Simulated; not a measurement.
# MgCdSe: what a guessed cell relaxes into, part 2 of 2

The task: take a trial cell of MgCdSe to zero force and stress.

DFT PBE, scalar-relativistic, plane waves, PAW. Earlier steps stand in the parts before.

### Step 4. Coarse relaxation, continued

The end of the coarse run is made exact in the group found at a tolerance of 0.06 Å and reduced to its primitive cell.

input.yaml reads:

```yaml
crystal:
  lattice:
    - [4.7816924355, 0.0, 0.0]
    - [-2.3908462177, 4.1410671222, 0.0]
    - [0.0, 0.0, 3.5989948789]
  atoms:
    - { symbol: Mg, position: [0.6666666667, 0.3333333333, 0.0] }
    - { symbol: Cd, position: [0.3333333333, 0.6666666667, 0.5] }
    - { symbol: Se, position: [0.0, 0.0, 0.5] }
basis:
  ecutwfc: 420
kpoints:
  mp_grid: { grid: [6, 6, 6] }
hamiltonian:
  xc: pbe
scf:
  occupations: { method: gaussian, width: 0.1 }
  lower_state_search: "off"
output:
  forces: true
  stress: true
  eigenvalues: true
relax:
  adjacent_minimum: "off"
  f_tol: 0.04
  max_steps: 70
  cell: { stress_tol: 0.4 }
```

On the command line:

```
dft run input.yaml --threads 1 --pin off --max-ram 2560MiB --backend cpu --events-out ev --progress --plain --runs-dir out
```

Log, shortened:

```text
Warning: RAYON_NUM_THREADS=1 ignored (pool sized by the plan → 1); use --threads N
[...]
Pseudopotentials: kind: paw
Pseudopotential: Mg, paw, valence charge 10, recommended cutoff 420 eV (normal), Mg.paw
Pseudopotential: Cd, paw, valence charge 20, recommended cutoff 420 eV (normal), Cd.paw
Pseudopotential: Se, paw, valence charge 16, recommended cutoff 420 eV (normal), Se.paw
Functional definition: PBE
[...]
Crystal: 3 atoms, lattice volume = 71.265 Å³
Basis set: ecut = 420 eV, 1327 PW (Γ), exchange–correlation on 64×64×50 points (8 copies of the dense FFT grid, shifted against one another)
Bands: 28, of which v1, the nominal top of the filled ones, is band 23 counted from 1 (22 counted from 0)
Symmetry: 12 space group operations
Space group: P-6m2 (ITA 187), of the structure as read, at distance tolerance 4.1e-5 Å
k-points: 28 of 216 (time reversal used)
[...]
  atom   1  Mg     0.00000000    -0.00000000     0.00000000
  atom   2  Cd     0.00000000     0.00000000     0.00000000
  atom   3  Se     0.00000000     0.00000000    -0.00000000
[...]
--- Stress (GPa, compression-positive) ---
        0.060506       0.000000       0.000000
        0.000000       0.060506       0.000000
        0.000000       0.000000       0.099647
  P = ⅓ Tr σ = 0.0736 GPa (0.736 kbar)
--- Band table (eV; the first three rows and the last of 28) ---
[...]
--- Relaxed structure (3 steps of the walk, 3 accepted, 1 SCFs on fresh bases) ---
  F+E_penalty+E_count = -15647.65971006 eV   max|allowed force component| = 3.701e-17 eV/Å   (the final SCF, on the basis selected at the relaxed cell)
  cell:  # Å, volume = 72.0388 Å³
    - [4.723733964900665, -2.851768214943443e-11, 0.0]
    - [-2.361866982425636, 4.0908736143376245, 0.0]
    - [0.0, 0.0, 3.727907036105592]
  atoms:
    - { symbol: Mg, position: [0.6666666666666667, 0.3333333333333334, 0.0] }
    - { symbol: Cd, position: [0.3333333333333334, 0.6666666666666669, 0.5] }
    - { symbol: Se, position: [-1.8196439825083887e-34, -7.75134318269881e-35, 0.5] }
```

Wall time 24 s (1 thread of Arm Neoverse V1, shared host); peak memory 0.38 GiB.

The steps of the relaxation:

```csv
step,energy from step 1 (eV/cell),largest force component (eV/Å),pressure (GPa),volume (Å³)
1,0.0000,0.0000,-0.38,71.26
2,-0.0198,0.0000,0.39,71.41
3,-0.0206,0.0000,0.08,72.04
4,-0.0207,0.0000,0.07,72.04
```

Step 1 is the start. Step 4 repeats the geometry before it on a plane-wave basis chosen anew for that cell, so its energy need not be comparable with the rows above.

|  | before | after | change |
| --- | --- | --- | --- |
| a (Å) | 4.782 | 4.724 | -1.2 % |
| b (Å) | 4.782 | 4.724 | -1.2 % |
| c (Å) | 3.599 | 3.728 | +3.6 % |
| volume (Å³/atom) | 23.75 | 24.01 | +1.1 % |
| shortest distance (Å) | 2.761 | 2.727 | -1.2 % |
| space group (0.01 Å) | P-6m2 | P-6m2 | same |

The run keeps the 12 symmetry operations of the start, so it could not have lowered the symmetry.

### Step 5. Final relaxation

The end of the coarse run is made exact in the group found at a tolerance of 0.06 Å and reduced to its primitive cell.

input.yaml reads:

```yaml
crystal:
  lattice:
    - [4.7237339649, 0.0, 0.0]
    - [-2.3618669825, 4.0908736143, 0.0]
    - [0.0, 0.0, 3.7279070361]
  atoms:
    - { symbol: Mg, position: [0.6666666667, 0.3333333333, 0.0] }
    - { symbol: Cd, position: [0.3333333333, 0.6666666667, 0.5] }
    - { symbol: Se, position: [0.0, 0.0, 0.5] }
basis:
  ecutwfc: 420
kpoints:
  mp_grid: { grid: [12, 12, 12] }
hamiltonian:
  xc: pbe
scf:
  occupations: { method: gaussian, width: 0.1 }
output:
  forces: true
  stress: true
  eigenvalues: true
  write_density: true
  write_potential: true
  elf: true
  volumetric_format: npy
relax:
  adjacent_minimum: "off"
  f_tol: 0.01
  max_steps: 80
  cell: { stress_tol: 0.05 }
```

On the command line:

```
dft run input.yaml --threads 1 --pin off --max-ram 2560MiB --backend cpu --events-out ev --progress --plain --runs-dir out
```

Log, shortened:

```text
Warning: RAYON_NUM_THREADS=1 ignored (pool sized by the plan → 1); use --threads N
[...]
[... 5 set-up lines as earlier in the session ...]
[...]
Crystal: 3 atoms, lattice volume = 72.039 Å³
Basis set: ecut = 420 eV, 1375 PW (Γ), exchange–correlation on 64×64×50 points (8 copies of the dense FFT grid, shifted against one another)
Bands: 28, of which v1, the nominal top of the filled ones, is band 23 counted from 1 (22 counted from 0)
[... 1 set-up line as earlier in the session ...]
Space group: P-6m2 (ITA 187), of the structure as read, at distance tolerance 4.2e-5 Å
k-points: 133 of 1728 (time reversal used)
[...]
  atom   2  Cd     0.00000000    -0.00000000     0.00000000
  atom   3  Se    -0.00000000     0.00000000     0.00000000
[...]
--- Stress (GPa, compression-positive) ---
       -0.025205       0.000000       0.000000
       -0.000000      -0.025205       0.000000
        0.000000       0.000000      -0.027762
  P = ⅓ Tr σ = -0.0261 GPa (-0.261 kbar)
--- Band table (eV; the first three rows and the last of 133) ---
[...]
--- Relaxed structure (2 steps of the walk, 2 accepted, 1 SCFs on fresh bases) ---
  F+E_penalty+E_count = -15647.66655430 eV   max|allowed force component| = 9.714e-17 eV/Å   (the final SCF, on the basis selected at the relaxed cell)
  cell:  # Å, volume = 71.9848 Å³
    - [4.726087785726573, 2.8881834841472594e-11, 0.0]
    - [-2.363043892888299, 4.092912082940119, 0.0]
    - [0.0, 0.0, 3.721401654787234]
  atoms:
    - { symbol: Mg, position: [0.6666666666666667, 0.3333333333333333, 0.0] }
    - { symbol: Cd, position: [0.3333333333333333, 0.6666666666666666, 0.49999999999999994] }
    - { symbol: Se, position: [2.5443951141412977e-34, 1.464670535943947e-34, 0.49999999999999994] }
```

Wall time 94 s (1 thread of Arm Neoverse V1, shared host); peak memory 0.54 GiB.

The steps of the relaxation:

| step | E - E(step 1) (eV/cell) | largest force component (eV/Å) | pressure (GPa) | volume (Å³) |
| --- | --- | --- | --- | --- |
| 1 | 0.0000 | 0.0000 | -0.01 | 72.04 |
| 2 | -0.0001 | 0.0000 | -0.03 | 71.98 |
| 3 | -0.0001 | 0.0000 | -0.03 | 71.98 |

Step 1 is the start. Step 3 repeats the geometry before it on a plane-wave basis chosen anew for that cell, so its energy need not be comparable with the rows above.

|  | before | after | change |
| --- | --- | --- | --- |
| a (Å) | 4.724 | 4.726 | 0.0 % |
| b (Å) | 4.724 | 4.726 | 0.0 % |
| c (Å) | 3.728 | 3.721 | -0.2 % |
| volume (Å³/atom) | 24.01 | 23.99 | -0.1 % |
| shortest distance (Å) | 2.727 | 2.729 | 0.0 % |
| space group (0.01 Å) | P-6m2 | P-6m2 | same |

Forces and stress were held to the start's 12 operations: a distortion of lower symmetry was not tested.

Density in a lattice plane of the grid's cell (edges 4.73 and 4.73 Å, at 0.500 of the third edge), which holds Cd and Se.

Ten even steps from '0' (0.06 e/Å³) to '9' (41.44 e/Å³):
```
631000000000000000000136
100000000000000000000022
000000000000000000000000
000000001111000000000000
000000013331000000000000
000000245531000000000000
000001355421000000000000
000001344210000000000000
000001221000000000000000
000000000000000000000000
000000000000000000000000
000000000000000000000000
000000000000000000000000
000000000000000000000000
000000000000000000000000
000000000000000000000000
000000000000000000000000
122000000000000000000000
663100000000000000000013
972000000000000000000027
```
Columns run along the first of these edges and rows up along the second, over one cell in 24 and 20 even steps from the bottom left corner. Atoms in the plane (fractional): Cd at (0.33, 0.67), Se at (0.00, 0.00).

ELF in the same plane.

Ten even steps from '0' (0.14) to '9' (0.88):
```
136876310000000014688631
568763100111100025788644
787631012333210025788777
775200134554320024677777
642002457775420024667776
310024589975310013455554
100135799864210012233322
001245788643100011111111
001235565421000100000111
001233433210011100000111
000111111000111111111111
000000000001111111111111
111111111110011111110111
334444332110011111100112
667776643210011111001234
788887654210011110012457
777787754210011100124677
544677753110111111246776
113677652111111112467763
003787631000000013678730
```
Columns run along the first of these edges and rows up along the second, over one cell in 24 and 20 even steps from the bottom left corner. Atoms in the plane (fractional): Cd at (0.33, 0.67), Se at (0.00, 0.00).

Both are smooth fields of the valence electrons: close to the nuclei they are not physical.

Outside the cores ELF peaks at 0.86 beside Se, off the lines to its neighbours, 0.9 Å from Se.

### Step 6. Summary of results

The summary covers parts 1 to 2. Changes of volume or cell count from the first structure of part 1.

| quantity | value |
| --- | --- |
| symmetry at the end (tolerance 0.05 Å) | space group P-6m2 (No. 187) |
| conventional cell | a = 4.726 Å, b = 4.726 Å, c = 3.721 Å, α = 90.00°, β = 90.00°, γ = 120.00° |
| volume | 23.99 Å³/atom |
| energy over the elements | -0.11 eV/atom |
| gap on the mesh | none (metal) |

In words: The space group P-6m2 (No. 187) is kept, and the volume per atom grows by 15.1 % from the first guess. A negative formation energy is needed for stability but isn't enough; other structures and compounds were not set against it here. No finished test with a distortion of lower symmetry is shown, so the end may be a saddle point. Spin polarisation is off in the runs that give these values; a magnetic solution could lie lower.
